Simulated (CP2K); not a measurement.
Crystal: MoSe.

```
Mo Se
1.0
     3.47067    0.00000    0.00000
    -1.73533    3.00569    0.00000
     0.00000    0.00000    4.37280
Mo Se
1 1
Direct
  0.66667 0.33333 0.02544
  0.33333 0.66667 0.11843
```

The cell was built by a generator and needn't be a form met in nature.

Base run:

```yaml
Program: CP2K 2026.2
Functional: PBE
Potentials_or_basis: GTH_POTENTIALS Mo GTH-PBE-q14, Se GTH-PBE-q6; DZVP-MOLOPT-SR-GTH basis
Density_cutoff: 6123 eV
k_mesh: 9 × 9 × 6
Occupations: fermi-dirac, width 0.05 eV
Spin: no spin polarisation
```

Its results: band gap on the k mesh none (metal or under the smearing width); pressure 73.4 GPa; largest force 6.443 eV/Å.

The run is repeated on the same cell with these changes: potentials or basis from GTH_POTENTIALS Mo GTH-PBE-q14, Se GTH-PBE-q6; DZVP-MOLOPT-SR-GTH basis to GTH_POTENTIALS Mo GTH-PBE-q14, Se GTH-PBE-q6; TZVP-MOLOPT-SR-GTH basis; basis sets from Mo DZVP-MOLOPT-SR-GTH-q14, Se DZVP-MOLOPT-SR-GTH-q6 to Mo TZVP-MOLOPT-SR-GTH-q14, Se TZVP-MOLOPT-SR-GTH-q6. What comes out?

Band gap on the k mesh none (metal or under the smearing width); pressure 72.5 GPa; largest force 6.425 eV/Å.

Caveats: the pressure on the cell as given is tens of GPa; this functional lacks dispersion, which binds the layers, so the pressure and a relaxed spacing across them are unreliable; the basis of atomic orbitals isn't converged, which shifts pressures, moduli and gaps; forces of over 1 eV/Å show positions far from the minimum, so gaps and moduli don't describe the material at rest.

Of two timed runs behind this (inputs of 2 atoms), the shorter took 51 s of wall time and the longer 55 s, on one thread of Arm Neoverse V2. Launch command: `OMP_NUM_THREADS=1 cp2k.psmp -i mose_charges.inp -o mose_charges.out`. The hosts were shared with other jobs, which can slow a run.
